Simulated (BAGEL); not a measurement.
# doublet CH2FNSi+: levels of theory compared

Aim: a comparison of 4 runs (UHF/3-21G, ROHF/6-31G*, ROHF/6-311+G**, UHF/6-311+G**) of doublet CH2FNSi+. 

The results are computed with BAGEL 1.2.2.

## Step 1: The structure to begin with

The species is CH2FNSi+ (6 atoms), meant as a doublet with charge +1. As SMILES of the parent species, `FC1=N[SiH2]1`. The coordinates come from a PBE0-D4/def2-TZVP relaxation. That shape belongs to the parent species and isn't relaxed for this state.

Bond lengths: F1–C2 1.313 Å, C2–N3 1.261 Å, C2–Si4 1.766 Å, N3–Si4 1.801 Å, Si4–H5 1.477 Å, Si4–H6 1.477 Å. Angles: F1–C2–N3 128.8°, F1–C2–Si4 160.4°, N3–C2–Si4 70.8°, C2–N3–Si4 67.8°, C2–Si4–N3 41.4°, C2–Si4–H5 122.2°, C2–Si4–H6 122.2°, N3–Si4–H5 118.8°, N3–Si4–H6 118.8°, H5–Si4–H6 113.7°.

## Step 2: A single-point energy at UHF/3-21G (density fitting with qzvpp-jkfit) (run 1)

Contents of input.json:

```json
{ "bagel" : [

{
  "title" : "molecule",
  "basis" : "3-21g",
  "df_basis" : "qzvpp-jkfit",
  "angstrom" : true,
  "geometry" : [
    { "atom" : "F", "xyz" : [       1.423100,      -1.608300,       0.851500 ] },
    { "atom" : "C", "xyz" : [       0.513000,      -0.815400,       0.333600 ] },
    { "atom" : "N", "xyz" : [      -0.624100,      -1.110900,      -0.124500 ] },
    { "atom" : "Si", "xyz" : [      -0.284400,       0.654600,      -0.233900 ] },
    { "atom" : "H", "xyz" : [       0.001700,       1.243400,      -1.557500 ] },
    { "atom" : "H", "xyz" : [      -0.987300,       1.572700,       0.684600 ] }
  ]
},

{
  "title" : "uhf",
  "charge" : 1,
  "nopen" : 1
},

{
  "title" : "print",
  "file" : "orbitals.molden",
  "orbitals" : true
}

]}
```

Run with:

```
$ BAGEL_NUM_THREADS=1 BAGEL input.json > input.out
```

Output:

```text
* using 1 threads per process

  ===============================================================
  ===============================================================

  *** Geometry ***

  { "atom" : "F", "xyz" : [      2.689269,     -3.039247,      1.609102 ] },
  { "atom" : "C", "xyz" : [      0.969430,     -1.540883,      0.630413 ] },
  { "atom" : "N", "xyz" : [     -1.179378,     -2.099297,     -0.235271 ] },
  { "atom" : "Si", "xyz" : [     -0.537438,      1.237015,     -0.442007 ] },
  { "atom" : "H", "xyz" : [      0.003213,      2.349685,     -2.943248 ] },
  { "atom" : "H", "xyz" : [     -1.865727,      2.971972,      1.293707 ] },

  Number of auxiliary basis functions:      393

  Since a DF basis is specified, we compute 2- and 3-index integrals:
    o Being stored without compression. Storage requirement is 0.006 GB

  Number of basis functions:       44
  Number of electrons      :       38

    * METHOD: MOLECULE                             0.17

  *** Open-shell HF ***

  === Nuclear Repulsion ===
   147.1545593571

      * DIIS with orbital gradients will be used.

  === UHF iteration (3-21g) ===
      0       -478.63355437          0.06016256           0.05
      1       -478.73823641          0.05018823           0.05
      2       -478.77255034          0.03994077           0.05
      3       -478.82692647          0.00449552           0.05
      4       -478.82966802          0.00284026           0.05
      5       -478.83262527          0.00151362           0.05
      6       -478.83396253          0.00058370           0.05
      7       -478.83438663          0.00024662           0.05
      8       -478.83466180          0.00007352           0.05
      9       -478.83481614          0.00006736           0.05
     10       -478.83487236          0.00006653           0.05
     11       -478.83489087          0.00006869           0.05
     12       -478.83487817          0.00006936           0.05
     13       -478.83498215          0.00006458           0.05
     14       -478.83541446          0.00010770           0.05
     15       -478.83541709          0.00014846           0.05
     16       -478.83542064          0.00012688           0.05
     17       -478.83543488          0.00005242           0.05
     18       -478.83543516          0.00001276           0.05
     19       -478.83543514          0.00000254           0.05
     20       -478.83543520          0.00000119           0.05
     21       -478.83543520          0.00000061           0.05
     22       -478.83543520          0.00000049           0.05
     23       -478.83543520          0.00000025           0.05
     24       -478.83543520          0.00000005           0.05
     25       -478.83543520          0.00000004           0.05
     26       -478.83543520          0.00000002           0.05
     27       -478.83543520          0.00000001           0.05
     28       -478.83543520          0.00000001           0.05
    * SCF iteration converged.

    * S^2 (UHF) is 0.8413

    * Permanent dipole moment:
           (    0.498466,    -1.428385,     0.429556) a.u.

    * METHOD: UHF                                  1.67

    * METHOD: PRINT                                0.01

  ===============================================================
```

Wall time 2 s (1 thread of Arm Neoverse N1, shared host); peak memory 0.081 GiB.

## Step 3: A single-point energy at ROHF/6-31G(d) (density fitting with qzvpp-jkfit, spherical functions) (run 2)

Contents of hf.json:

```json
{ "bagel": [

{
  "title": "molecule",
  "basis": "6-31gs.json",
  "df_basis": "qzvpp-jkfit",
  "angstrom": true,
  "geometry": [
    { "atom": "F", "xyz": [       1.423100,      -1.608300,       0.851500 ] },
    { "atom": "C", "xyz": [       0.513000,      -0.815400,       0.333600 ] },
    { "atom": "N", "xyz": [      -0.624100,      -1.110900,      -0.124500 ] },
    { "atom": "Si", "xyz": [      -0.284400,       0.654600,      -0.233900 ] },
    { "atom": "H", "xyz": [       0.001700,       1.243400,      -1.557500 ] },
    { "atom": "H", "xyz": [      -0.987300,       1.572700,       0.684600 ] }
  ]
},

{
  "title": "rohf",
  "charge": 1,
  "nopen": 1
},

{
  "title": "print",
  "file": "orbitals.molden",
  "orbitals": true
}

]}
```

The basis set 6-31G* is read from a file made from the Basis Set Exchange's data (not shown).

Run with:

```
$ BAGEL_NUM_THREADS=1 BAGEL hf.json > hf.out
```

Output:

```text
* using 1 threads per process

  ===============================================================
  ===============================================================

  *** Geometry ***

  { "atom" : "F", "xyz" : [      2.689269,     -3.039247,      1.609102 ] },
  { "atom" : "C", "xyz" : [      0.969430,     -1.540883,      0.630413 ] },
  { "atom" : "N", "xyz" : [     -1.179378,     -2.099297,     -0.235271 ] },
  { "atom" : "Si", "xyz" : [     -0.537438,      1.237015,     -0.442007 ] },
  { "atom" : "H", "xyz" : [      0.003213,      2.349685,     -2.943248 ] },
  { "atom" : "H", "xyz" : [     -1.865727,      2.971972,      1.293707 ] },

  Number of auxiliary basis functions:      393

  Since a DF basis is specified, we compute 2- and 3-index integrals:
    o Being stored without compression. Storage requirement is 0.013 GB

  Number of basis functions:       64
  Number of electrons      :       38

    * METHOD: MOLECULE                             0.22

  *** Open-shell HF ***

  === Nuclear Repulsion ===
   147.1545593571

      * DIIS with orbital gradients will be used.

  === ROHF iteration (6-31gs.json) ===
      0       -481.19618068          0.05258589           0.08
      1       -481.29954257          0.04406931           0.08
      2       -481.33596692          0.03694868           0.08
      3       -481.42322433          0.00350305           0.08
      4       -481.42558255          0.00211116           0.08
      5       -481.42755934          0.00153605           0.08
      6       -481.42919568          0.00095064           0.08
      7       -481.42998536          0.00031438           0.08
      8       -481.43048791          0.00014141           0.08
      9       -481.43052775          0.00007155           0.08
     10       -481.43056717          0.00004115           0.08
     11       -481.43056089          0.00002255           0.08
     12       -481.43056823          0.00001379           0.08
     13       -481.43056971          0.00000708           0.08
     14       -481.43057193          0.00000316           0.08
     15       -481.43057313          0.00000128           0.08
     16       -481.43057294          0.00000066           0.08
     17       -481.43057285          0.00000037           0.08
     18       -481.43057286          0.00000018           0.08
     19       -481.43057282          0.00000011           0.08
     20       -481.43057281          0.00000008           0.08
     21       -481.43057281          0.00000004           0.08
     22       -481.43057282          0.00000002           0.08
     23       -481.43057284          0.00000002           0.08
     24       -481.43057284          0.00000001           0.08
    * SCF iteration converged.

    * S^2 (ROHF) is 0.7500

    * Permanent dipole moment:
           (    0.412601,    -1.291444,     0.371591) a.u.

    * METHOD: ROHF                                 2.26

    * METHOD: PRINT                                0.02

  ===============================================================
```

It took 2.7 s on 1 thread of Arm Neoverse N1, shared host; peak memory 0.081 GiB.

Run 3 isn't shown in full; the table further down has it.

## Step 4: The energy at UHF/6-311+G(d,p) (density fitting with qzvpp-jkfit) (run 4)

input.json: that of step 2 with these lines changed.

```diff
@@ -4,3 +4,3 @@
   "title" : "molecule",
-  "basis" : "3-21g",
+  "basis" : "6-311+gss.json",
   "df_basis" : "qzvpp-jkfit",
```

The basis set 6-311+G** is read from a file made from the Basis Set Exchange's data (not shown).

Run with:

```
$ BAGEL_NUM_THREADS=1 BAGEL input.json > input.out
```

Output:

```text
* using 1 threads per process

  ===============================================================
  ===============================================================

  *** Geometry ***

  { "atom" : "F", "xyz" : [      2.689269,     -3.039247,      1.609102 ] },
  { "atom" : "C", "xyz" : [      0.969430,     -1.540883,      0.630413 ] },
  { "atom" : "N", "xyz" : [     -1.179378,     -2.099297,     -0.235271 ] },
  { "atom" : "Si", "xyz" : [     -0.537438,      1.237015,     -0.442007 ] },
  { "atom" : "H", "xyz" : [      0.003213,      2.349685,     -2.943248 ] },
  { "atom" : "H", "xyz" : [     -1.865727,      2.971972,      1.293707 ] },

  Number of auxiliary basis functions:      393

  Since a DF basis is specified, we compute 2- and 3-index integrals:
    o Being stored without compression. Storage requirement is 0.037 GB

  Number of basis functions:      108
  Number of electrons      :       38

    * METHOD: MOLECULE                             0.28

  *** Open-shell HF ***

  === Nuclear Repulsion ===
   147.1545593571

      * DIIS with orbital gradients will be used.

  === UHF iteration (6-311+gss.json) ===
      0       -480.95694021          0.06002296           0.16
      1       -481.06567085          0.05755374           0.17
      2       -481.18540328          0.04852273           0.17
      3       -481.41806440          0.00514766           0.17
      4       -481.42852028          0.00371569           0.17
      5       -481.43520899          0.00261103           0.16
      6       -481.44221501          0.00163632           0.17
      7       -481.44534178          0.00073553           0.17
      8       -481.44603521          0.00040485           0.17
      9       -481.44625147          0.00014735           0.17
     10       -481.44632666          0.00011325           0.17
     11       -481.44636243          0.00005443           0.17
     12       -481.44637729          0.00005681           0.17
     13       -481.44637678          0.00005675           0.17
     14       -481.44637253          0.00004259           0.16
     15       -481.44637219          0.00002486           0.16
     16       -481.44637352          0.00001068           0.16
     17       -481.44637379          0.00000452           0.16
     18       -481.44637394          0.00000300           0.16
     19       -481.44637399          0.00000218           0.16
     20       -481.44637403          0.00000139           0.16
     21       -481.44637404          0.00000100           0.16
     22       -481.44637404          0.00000096           0.17
     23       -481.44637404          0.00000099           0.17
     24       -481.44637404          0.00000086           0.17
     25       -481.44637404          0.00000063           0.17
     26       -481.44637404          0.00000049           0.17
     27       -481.44637404          0.00000019           0.17
     28       -481.44637404          0.00000011           0.17
     29       -481.44637404          0.00000007           0.17
     30       -481.44637404          0.00000004           0.17
     31       -481.44637404          0.00000003           0.17
     32       -481.44637404          0.00000002           0.17
     33       -481.44637404          0.00000001           0.17
     34       -481.44637404          0.00000001           0.17
     35       -481.44637404          0.00000001           0.17
     36       -481.44637404          0.00000001           0.17
     37       -481.44637404          0.00000001           0.17
     38       -481.44637404          0.00000001           0.17
     39       -481.44637404          0.00000001           0.17
     40       -481.44637404          0.00000001           0.17
    * SCF iteration converged.

    * S^2 (UHF) is 0.7617

    * Permanent dipole moment:
           (    0.416683,    -1.553613,     0.411932) a.u.

    * METHOD: UHF                                  7.05

    * METHOD: PRINT                                0.06

  ===============================================================
```

It took 7.8 s on 1 thread of Arm Neoverse N1, shared host; peak memory 0.12 GiB.

## Step 5: All runs side by side

```tsv
run	level	energy (Eh)	⟨S²⟩	wall time
1	UHF/3-21G (density fitting with qzvpp-jkfit)	-478.835435	0.841	2 s
2	ROHF/6-31G* (density fitting with qzvpp-jkfit, spherical functions)	-481.430573	0.750	2.7 s
3	ROHF/6-311+G** (density fitting with qzvpp-jkfit)	-481.442861	0.750	6 s
4	UHF/6-311+G** (density fitting with qzvpp-jkfit)	-481.446374	0.762	7.8 s
```

## Step 6: Results

```
           quantity          value
run 4: total energy  -481.44637 Eh
        run 4: ⟨S²⟩          0.762
```

**Reading.** Over the runs the total energy spans 71.047 eV. All runs together took 19 s, the longest 7.8 s.
